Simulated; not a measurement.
# MoS2 (1T (CdI2) bulk type): maximally localised Wannier functions, part 2 of 4

Aim: build maximally localised Wannier functions for MoS2 (1T (CdI2) bulk type) from several sets of trial orbitals, and check spreads and centres, and how well the models interpolate the bands. The runs, in order: PBE, anion s p, 6×6×4; PBE, anion s p, 6×6×2; PBE, anion s p, 12×12×4; PBE, anion p, 6×6×4; PBE, metal d and anion p, 6×6×4; PBE, metal d and anion p, disentangled, 6×6×4; PBE, metal d, 6×6×4; r2SCAN, anion s p, 6×6×4; r2SCAN, anion p, 6×6×4 (level, trial orbitals, Wannier mesh).

Plane waves, PAW; no spin polarisation. Earlier steps stand in the parts before.

### Step 5. PBE, anion p, 6×6×4

input.yaml reads:

```yaml
crystal:
  lattice:
    - [3.2202374489, 0.0, 0.0]
    - [-1.6101187245, 2.788807437, 0.0]
    - [0.0, 0.0, 5.945026834]
  atoms:
    - { symbol: Mo, position: [0.0, 0.0, 0.0] }
    - { symbol: S, position: [0.3333333333, 0.6666666667, 0.2600310814] }
    - { symbol: S, position: [0.6666666667, 0.3333333333, 0.7399689186] }
kpoints:
  mp_grid: { grid: [9, 9, 4] }
  band_path:
    path:
      - [[0.0, 0.0, 0.0], [0.5, 5.974875388668e-17, 1.041579192494e-17], [0.3333333333333, 0.3333333333333, 8.927821649954e-18], [0.0, 0.0, 0.0], [1.394205189009e-34, -9.444961562572e-35, 0.5], [0.5, 5.941967697765e-17, 0.5], [0.3333333333333, 0.3333333333333, 0.5], [1.394205189009e-34, -9.444961562572e-35, 0.5]]
      - [[0.5, 5.941967697765e-17, 0.5], [0.5, 5.974875388668e-17, 1.041579192494e-17]]
      - [[0.3333333333333, 0.3333333333333, 0.5], [0.3333333333333, 0.3333333333333, 8.927821649954e-18]]
    npoints: 10
hamiltonian:
  xc: pbe
scf:
  occupations: { method: fermi_dirac, width: 0.02 }
  n_extra_bands: 6
output:
  forces: false
  stress: false
  eigenvalues: true
  wannier:
    kmesh: [6, 6, 4]
    projections: [{ species: S, l: p, shell: 3 }]
    minimise: true
    write_hr: true
    conv_tol: 1.0e-08
    max_iter: 3000
```

On the command line:

```
$ dft run input.yaml --threads 4 --pin off --max-ram 3686MiB --backend cpu --events-out ev --progress --plain --runs-dir out
```

Standard output:

```text
Warning: RAYON_NUM_THREADS=4 ignored (pool sized by the plan → 4); use --threads N
scf.n_extra_bands = 6 over 13 filled bands (N_el = 26.0): the run solves 19 bands
Engine: dft, aarch64-unknown-linux-gnu
Pseudopotentials: kind: paw
Pseudopotential: Mo, paw, valence charge 14, recommended cutoff 420 eV (normal), Mo.paw
Pseudopotential: S, paw, valence charge 6, recommended cutoff 420 eV (normal), S.paw
Functional definition: PBE
  parameter kappa = 0.804
  parameter beta = 0.06672455060314922
  exchange = pbe_x(kappa = kappa, mu = beta*pi^2/3)
  correlation = pbe_c(beta = beta)
Crystal: 3 atoms, lattice volume = 53.390 Å³
Basis set: ecut = 420 eV, 1063 PW (Γ)
Bands: 19, of which v1, the nominal top of the filled ones, is band 13 counted from 1 (12 counted from 0)
Symmetry: 12 space group operations
Space group: P-3m1 (ITA 164), of the structure as read, at distance tolerance 3.8e-5 Å
k-points: 43 of 324
Non-local potential: Mo, projectors of the file, l = 0: 3, l = 1: 2, l = 2: 2, l = 3: 1
Non-local potential: S, projectors of the file, l = 0: 2, l = 1: 2, l = 2: 2
PAW form: soft (Blöchl's): semilocal exchange-correlation on the pseudo side does not see the compensation charge
PAW one-centre angular grid: Mo, 590 points (default); XC on 64 Gauss nodes
PAW one-centre angular grid: S, 110 points (default); XC on 64 Gauss nodes
Initial density: superposition of atomic densities (neutral atoms: chi_scale 0, normalization atom), corrected by the library's trained network
Initial wavefunctions: pseudopotential atomic-orbital guess
Functional: x = pbe(κ = 0.804, μ = 0.2195149727645171), c = pbe(β = 0.06672455060314922)
SCF iter   1: F=—  HF=-6761.950012 eV  |F-HF|=—  |Δ(HF+E_count)|=         —  Δρ=5.15e-3  dr2=1.68e-2  ethr=1.77e-3  ⟨swp⟩=6.1  Hψ=4608  notcnv=0
preconditioner: auto → none  [insulator: Δε(μ)=0.101 eV  Ē_g=9.564 eV  σ=0.020 eV  W_gap=0.83  n_scr=10 (ndim 8)  ℏωp=21.6 eV  f_vac=0.008  D(μ)=0.66/eV (n_scr^D=2)  ε∞_Penn≈6.1]
SCF iter   2: F=—  HF=-6761.947484 eV  |F-HF|=—  |Δ(HF+E_count)|=   2.53e-3  Δρ=1.78e-3  dr2=1.07e-3  ethr=6.46e-5  ⟨swp⟩=2.6  Hψ=1593  notcnv=0  defer=52
SCF iter   3: F=—  HF=-6761.947646 eV  |F-HF|=—  |Δ(HF+E_count)|=   1.62e-4  Δρ=7.32e-4  dr2=2.90e-4  ethr=4.10e-6  ⟨swp⟩=2.0  Hψ=1109  notcnv=0  defer=52
SCF iter   4: F=—  HF=-6761.947727 eV  |F-HF|=—  |Δ(HF+E_count)|=   8.11e-5  Δρ=2.20e-4  dr2=1.20e-5  ethr=1.12e-6  ⟨swp⟩=2.3  Hψ=1045  notcnv=0  defer=52
SCF iter   5: F=—  HF=-6761.947744 eV  |F-HF|=—  |Δ(HF+E_count)|=   1.70e-5  Δρ=1.70e-5  dr2=1.74e-7  ethr=4.62e-8  ⟨swp⟩=2.0  Hψ=1095  notcnv=0  defer=52
SCF iter   6: F=-6761.947745 eV  HF=-6761.947745 eV  |F-HF|=1.59e-8  |Δ(HF+E_count)|=   7.58e-8  Δρ=3.50e-6  dr2=1.88e-8  ethr=3.85e-10  ⟨swp⟩=6.5  Hψ=2609  notcnv=0
SCF 1 converged in 6 iterations: F = -6761.947745 eV  dr2 = 1.88e-8
NSCF: frozen V_eff on 93 k-points
NSCF: frozen V_eff on 27 k-points
the Wannier pass solved 27 of the 144 points of its mesh, and has the states at the others by symmetry: states obtained by the crystal's operations at points that were solved too leave a residual of 3.74e-13 eV (read by the count's bands and the next), within 1.11e-5 eV
NSCF: frozen V_eff on 27 k-points
the Wannier pass solved 27 of the 144 points of its mesh, and has the states at the others by symmetry: states obtained by the crystal's operations at points that were solved too leave a residual of 3.13e-13 eV (read by the count's bands and the next), within 1.11e-5 eV
SCF converged after 6 iterations
Free energy (F): -6761.947745 eV
Harris-Foulkes:  -6761.947745 eV  (|F-HF|=1.59e-8)
Internal energy: -6761.946680 eV  (E = F + TS)
E sigma→0 (E₀):  -6761.947212 eV
Entropy (-TS):   -0.001064 eV (-0.355 meV/atom)
Fermi energy:    11.176070 eV
--- Per-component energies (eV) ---
  E_band       = -153.672151
  E_kinetic    = 655.195114
  E_local      = -1842.690077  (includes V_loc(G=0)·N_el)
  E_nonlocal   = 199.532145
  E_hartree    = 695.986569
  E_xc         = -377.958789
  E_vxc        = -404.291312  (∫ρ·V_xc dr)
  E_paw        = -4401.574142  (= ΣΔE_a)
  E_vpaw       = -153.396189  (= ΣTr[D̂ρ^β])
  E_aug_tail   = 0.000044  (compensation charges beyond the density's cutoff)
  E_ewald      = -1690.437544
  E_smearing   = -0.001064  (= −TS)
  E_closure    = -0.000000  (closes the sum)
  Σ components = -6761.947745   (vs F -6761.947745, Δ=0.00e0)
--- Band table (eV; the first three rows and the last of 43) ---
  k-point 0: bands = ["-50.6316", "-24.6716", "-24.6252", "-24.6252", "-3.8481", "-2.1603", "4.2003", "7.1049", "7.1049", "9.7674", "9.9965", "10.2011", "10.2011", "10.8548", "10.8548", "14.2252", "14.2252", "17.0682", "17.7265"]
  k-point 1: bands = ["-50.6316", "-24.6717", "-24.6252", "-24.6252", "-3.6990", "-2.4185", "4.7044", "7.1164", "7.1164", "8.3338", "10.1935", "10.1935", "10.7744", "10.7744", "10.9501", "14.3927", "14.3927", "17.1122", "18.3902"]
  k-point 2: bands = ["-50.6316", "-24.6718", "-24.6252", "-24.6252", "-3.4672", "-2.7516", "5.4636", "7.1281", "7.1281", "7.2438", "10.1863", "10.1863", "10.6983", "10.6983", "11.2950", "14.5622", "14.5622", "17.2925", "18.9607"]
  k-point 42: bands = ["-50.5953", "-24.8558", "-24.8558", "-24.5962", "-1.6529", "-1.6529", "5.5264", "5.5264", "6.0060", "7.1659", "7.3223", "7.3223", "11.3909", "11.3909", "11.8029", "14.9745", "14.9745", "18.8674", "18.9167"]
Wannier search: line search 1 of at most 3000: gauge-dependent spread (as the search counts it) 0.6911505 Å², largest recent change 9.0e-2 Å² and fall left 1.0e-4 Å² against conv_tol 1.0e-8 Å², 0 stops escaped
```

Wall time 4.3 s (4 threads of Arm Neoverse V2, shared host); peak memory 0.32 GiB.

wannier.win names the bands that the functions span: combinations of 7-15 (counted from 1; 13 are filled by count, though the bands overlap). Combinations are drawn from entangled bands, so such a model needn't follow any one band.

The head of wannier.spreads.toml:

```toml
omega_i_ang2 = 14.036164628385393
omega_d_ang2 = 0.057554201557308095
omega_od_ang2 = 0.6299506567107813
omega_total_ang2 = 14.723669486653483
least_projectability = 0.5216906873147694
b_vectors_match_mmn = true
n_iter = 29
converged = true
rejected_fitted_steps = 0
```

The functions (centres in Å, on-site energies from the highest level of the last filled band):

```tsv
n	x	y	z	spread (Å²)	on-site (eV)	nearest atoms	distance (Å)
1	0.023	1.872	1.343	2.509	-4.723	S2	0.20
2	-0.074	1.953	1.187	2.426	-4.643	S2	0.38
3	0.047	1.750	1.187	2.426	-4.643	S2	0.38
4	1.634	0.917	4.602	2.509	-4.723	S3	0.20
5	1.536	0.836	4.758	2.426	-4.643	S3	0.38
6	1.657	1.038	4.758	2.426	-4.643	S3	0.38
```

The largest hoppings ⟨m, 0|H|n, R⟩, one of each Hermitian pair (signs follow the phases of the functions):

```tsv
m	n	R	distance (Å)	t (eV)
6	3	1 1 1	4.23	0.615
3	3	1 1 0	3.22	0.579
6	6	0 1 0	3.22	0.579
2	2	1 0 0	3.22	0.572
5	5	1 0 0	3.22	0.572
5	6	1 1 0	3.46	0.474
3	2	0 1 0	3.46	-0.474
2	5	1 1 -1	4.34	0.417
```

Interpolated bands at the corners of the path, eV from the highest level of the last filled band:

```tsv
point	e1	e2	e3	e4	e5	e6
Γ	-7.57	-4.69	-4.69	-2.03	-0.94	-0.94
M	-7.51	-5.49	-5.21	-4.73	-4.09	-2.53
K	-6.25	-6.25	-6.18	-4.48	-4.48	-3.98
Γ	-7.57	-4.69	-4.69	-2.03	-0.94	-0.94
A	-6.02	-4.66	-4.66	-4.55	-1.09	-1.09
L	-7.51	-6.11	-5.41	-4.85	-2.82	-2.20
H	-6.23	-6.23	-5.78	-4.63	-4.47	-4.47
A	-6.02	-4.66	-4.66	-4.55	-1.09	-1.09
L	-7.51	-6.11	-5.41	-4.85	-2.82	-2.20
M	-7.51	-5.49	-5.21	-4.73	-4.09	-2.53
H	-6.23	-6.23	-5.78	-4.63	-4.47	-4.47
K	-6.25	-6.25	-6.18	-4.48	-4.48	-3.98
```

Along the path each interpolated band stays within 0.36, 0.40, 0.28, 0.36, 0.56, 0.63 eV of the nearest computed level, from the lowest band up.

### Step 6. PBE, metal d and anion p, 6×6×4

input.yaml, as its differences from that of step 5:

```diff
@@ -28,3 +28,3 @@
     kmesh: [6, 6, 4]
-    projections: [{ species: S, l: p, shell: 3 }]
+    projections: [{ species: Mo, l: d, shell: 4 }, { species: S, l: p, shell: 3 }]
     minimise: true
```

On the command line:

```
$ dft run input.yaml --threads 4 --pin off --max-ram 3686MiB --backend cpu --events-out ev --progress --plain --runs-dir out
```

Standard output:

```text
Warning: RAYON_NUM_THREADS=4 ignored (pool sized by the plan → 4); use --threads N
scf.n_extra_bands = 6 over 13 filled bands (N_el = 26.0): the run solves 19 bands
[... 9 set-up lines as earlier in the session ...]
Crystal: 3 atoms, lattice volume = 53.390 Å³
Basis set: ecut = 420 eV, 1063 PW (Γ)
Bands: 19, of which v1, the nominal top of the filled ones, is band 13 counted from 1 (12 counted from 0)
[... 2 set-up lines as earlier in the session ...]
k-points: 43 of 324
[... 8 set-up lines as earlier in the session ...]
SCF iter   1: F=—  HF=-6761.950012 eV  |F-HF|=—  |Δ(HF+E_count)|=         —  Δρ=5.15e-3  dr2=1.68e-2  ethr=1.77e-3  ⟨swp⟩=6.1  Hψ=4608  notcnv=0
preconditioner: auto → none  [insulator: Δε(μ)=0.101 eV  Ē_g=9.564 eV  σ=0.020 eV  W_gap=0.83  n_scr=10 (ndim 8)  ℏωp=21.6 eV  f_vac=0.008  D(μ)=0.66/eV (n_scr^D=2)  ε∞_Penn≈6.1]
SCF iter   2: F=—  HF=-6761.947484 eV  |F-HF|=—  |Δ(HF+E_count)|=   2.53e-3  Δρ=1.78e-3  dr2=1.07e-3  ethr=6.46e-5  ⟨swp⟩=2.6  Hψ=1593  notcnv=0  defer=52
SCF iter   3: F=—  HF=-6761.947646 eV  |F-HF|=—  |Δ(HF+E_count)|=   1.62e-4  Δρ=7.32e-4  dr2=2.90e-4  ethr=4.10e-6  ⟨swp⟩=2.0  Hψ=1109  notcnv=0  defer=52
SCF iter   4: F=—  HF=-6761.947727 eV  |F-HF|=—  |Δ(HF+E_count)|=   8.11e-5  Δρ=2.20e-4  dr2=1.20e-5  ethr=1.12e-6  ⟨swp⟩=2.3  Hψ=1045  notcnv=0  defer=52
SCF iter   5: F=—  HF=-6761.947744 eV  |F-HF|=—  |Δ(HF+E_count)|=   1.70e-5  Δρ=1.70e-5  dr2=1.74e-7  ethr=4.62e-8  ⟨swp⟩=2.0  Hψ=1095  notcnv=0  defer=52
SCF iter   6: F=-6761.947745 eV  HF=-6761.947745 eV  |F-HF|=1.59e-8  |Δ(HF+E_count)|=   7.58e-8  Δρ=3.50e-6  dr2=1.88e-8  ethr=3.85e-10  ⟨swp⟩=6.5  Hψ=2609  notcnv=0
SCF 1 converged in 6 iterations: F = -6761.947745 eV  dr2 = 1.88e-8
NSCF: frozen V_eff on 93 k-points
NSCF: frozen V_eff on 27 k-points
the Wannier pass solved 27 of the 144 points of its mesh, and has the states at the others by symmetry: states obtained by the crystal's operations at points that were solved too leave a residual of 3.74e-13 eV (read by the count's bands and the next), within 1.11e-5 eV
NSCF: frozen V_eff on 27 k-points
the Wannier pass solved 27 of the 144 points of its mesh, and has the states at the others by symmetry: states obtained by the crystal's operations at points that were solved too leave a residual of 2.59e-13 eV (read by the count's bands and the next), within 1.11e-5 eV
SCF converged after 6 iterations
Free energy (F): -6761.947745 eV
Harris-Foulkes:  -6761.947745 eV  (|F-HF|=1.59e-8)
Internal energy: -6761.946680 eV  (E = F + TS)
E sigma→0 (E₀):  -6761.947212 eV
Entropy (-TS):   -0.001064 eV (-0.355 meV/atom)
Fermi energy:    11.176070 eV
--- Per-component energies (eV) ---
  E_band       = -153.672151
  E_kinetic    = 655.195114
  E_local      = -1842.690077  (includes V_loc(G=0)·N_el)
  E_nonlocal   = 199.532145
  E_hartree    = 695.986569
  E_xc         = -377.958789
  E_vxc        = -404.291312  (∫ρ·V_xc dr)
  E_paw        = -4401.574142  (= ΣΔE_a)
  E_vpaw       = -153.396189  (= ΣTr[D̂ρ^β])
  E_aug_tail   = 0.000044  (compensation charges beyond the density's cutoff)
  E_ewald      = -1690.437544
  E_smearing   = -0.001064  (= −TS)
  E_closure    = -0.000000  (closes the sum)
  Σ components = -6761.947745   (vs F -6761.947745, Δ=0.00e0)
--- Band table (eV; the first three rows and the last of 43) ---
  k-point 0: bands = ["-50.6316", "-24.6716", "-24.6252", "-24.6252", "-3.8481", "-2.1603", "4.2003", "7.1049", "7.1049", "9.7674", "9.9965", "10.2011", "10.2011", "10.8548", "10.8548", "14.2252", "14.2252", "17.0682", "17.7265"]
  k-point 1: bands = ["-50.6316", "-24.6717", "-24.6252", "-24.6252", "-3.6990", "-2.4185", "4.7044", "7.1164", "7.1164", "8.3338", "10.1935", "10.1935", "10.7744", "10.7744", "10.9501", "14.3927", "14.3927", "17.1122", "18.3902"]
  k-point 2: bands = ["-50.6316", "-24.6718", "-24.6252", "-24.6252", "-3.4672", "-2.7516", "5.4636", "7.1281", "7.1281", "7.2438", "10.1863", "10.1863", "10.6983", "10.6983", "11.2950", "14.5622", "14.5622", "17.2925", "18.9607"]
  k-point 42: bands = ["-50.5953", "-24.8558", "-24.8558", "-24.5962", "-1.6529", "-1.6529", "5.5264", "5.5264", "6.0060", "7.1659", "7.3223", "7.3223", "11.3909", "11.3909", "11.8029", "14.9745", "14.9745", "18.8674", "18.9167"]
Wannier search: line search 1 of at most 3000: gauge-dependent spread (as the search counts it) 1.0448364 Å², largest recent change 3.1e-1 Å² and fall left 4.8e-4 Å² against conv_tol 1.0e-8 Å², 0 stops escaped
WARN: <dir> 1070 periodic images of 1020 elements of H(R) lie 4.88e-4 to 1.95e-3 Å beyond their element's nearest image, near the 9.77e-4 Å window within which an element is shared among its images; whether they share it moves the interpolated H(k) by 3.7e-2 eV (Frobenius norm, root mean square over the Brillouin zone); at the model's own mesh points H(k) does not change
```

Wall time 4.3 s (4 threads of Arm Neoverse V2, shared host); peak memory 0.35 GiB.

wannier.win, as written (k points left out):

```
! dft wannier90 interface
! projections by site (counted from 0) and shell: 0 4D, 1 3P, 2 3P
! states of the run's bands (counted from 1): 7-15, combinations of 16-18
! their least projectability: 0.3571
num_bands = 11
num_wann  = 11
num_iter  = 2000
conv_tol = 1e-8
conv_window = 5
guiding_centres = true
write_hr = true

begin unit_cell_cart
Ang
  3.2202374489199803  2.8867632541191397e-11  0.0
  -1.61011872448499  2.7888074369682627  0.0
  0.0  0.0  5.945026834
end unit_cell_cart

begin atoms_frac
Mo  0.0  0.0  0.0
S  0.3333333333333333  0.6666666666666666  0.2600310814
S  0.6666666666666666  0.3333333333333333  0.7399689186
end atoms_frac

mp_grid = 6 6 4
```

wannier.win names the bands that the functions span: 7-15, combinations of 16-18 (counted from 1; 13 are filled by count, though the bands overlap). Combinations are drawn from entangled bands, so such a model needn't follow any one band.

The head of wannier.spreads.toml:

```toml
omega_i_ang2 = 17.487809828328395
omega_d_ang2 = 0.004170630197090231
omega_od_ang2 = 1.0138380405492564
omega_total_ang2 = 18.505818499074742
least_projectability = 0.3570948956313056
b_vectors_match_mmn = true
n_iter = 88
converged = true
rejected_fitted_steps = 1
```

The functions (centres in Å, on-site energies from the highest level of the last filled band):

```tsv
n	x	y	z	spread (Å²)	on-site (eV)	nearest atoms	distance (Å)
1	0.000	0.000	0.000	1.405	-1.646	Mo1	0.00
2	0.000	0.000	0.000	2.061	-0.109	Mo1	0.00
3	0.000	0.000	0.000	2.061	-0.109	Mo1	0.00
4	0.000	0.000	0.000	1.405	-1.646	Mo1	0.00
5	0.000	0.000	0.000	1.399	-1.658	Mo1	0.00
6	-0.001	1.859	1.619	1.796	-3.362	S2	0.07
7	0.000	1.859	1.501	1.646	-3.167	S2	0.04
8	0.001	1.860	1.501	1.645	-3.171	S2	0.04
9	1.609	0.929	4.326	1.796	-3.362	S3	0.07
10	1.610	0.930	4.444	1.646	-3.169	S3	0.04
11	1.611	0.929	4.444	1.646	-3.169	S3	0.04
```

The largest hoppings ⟨m, 0|H|n, R⟩, one of each Hermitian pair (signs follow the phases of the functions):

```tsv
m	n	R	distance (Å)	t (eV)
10	2	1 0 1	2.39	-1.479
11	3	1 1 1	2.39	-1.466
3	8	0 0 0	2.39	1.384
8	2	0 1 0	2.39	-1.362
7	3	1 1 0	2.39	1.187
7	2	1 1 0	2.39	1.182
9	2	1 0 1	2.47	-1.154
9	3	1 1 1	2.47	-1.151
3	6	0 0 0	2.47	1.136
6	2	0 1 0	2.46	1.135
11	2	0 0 1	2.39	-0.936
10	3	0 0 1	2.39	-0.916
7	4	0 1 0	2.39	-0.857
1	7	0 0 0	2.39	0.855
```

Interpolated bands at the corners of the path, eV from the highest level of the last filled band (the lowest 3 left out):

```tsv
point	e4	e5	e6	e7	e8	e9	e10	e11
Γ	-2.03	-1.80	-1.59	-1.59	-0.94	-0.94	2.43	2.43
M	-4.73	-4.09	-2.53	-2.30	0.32	1.08	3.04	3.10
K	-4.56	-4.56	-3.98	-0.01	0.31	0.31	2.10	2.10
Γ	-2.03	-1.80	-1.59	-1.59	-0.94	-0.94	2.43	2.43
A	-4.55	-1.61	-1.61	-1.09	-1.09	-0.50	2.77	2.77
L	-4.85	-2.87	-2.82	-2.20	0.31	1.10	2.48	4.29
H	-4.63	-4.47	-4.47	-0.40	-0.40	0.01	3.18	3.18
A	-4.55	-1.61	-1.61	-1.09	-1.09	-0.50	2.77	2.77
L	-4.85	-2.87	-2.82	-2.20	0.31	1.10	2.48	4.29
M	-4.73	-4.09	-2.53	-2.30	0.32	1.08	3.04	3.10
H	-4.63	-4.47	-4.47	-0.40	-0.40	0.01	3.18	3.18
K	-4.56	-4.56	-3.98	-0.01	0.31	0.31	2.10	2.10
```

Along the path each interpolated band stays within 0.02, 0.03, 0.03, 0.03, 0.03, 0.04, 0.01, 0.01, 0.03, 0.06, 0.31 eV of the nearest computed level, from the lowest band up.

[end of part 2 of 4]
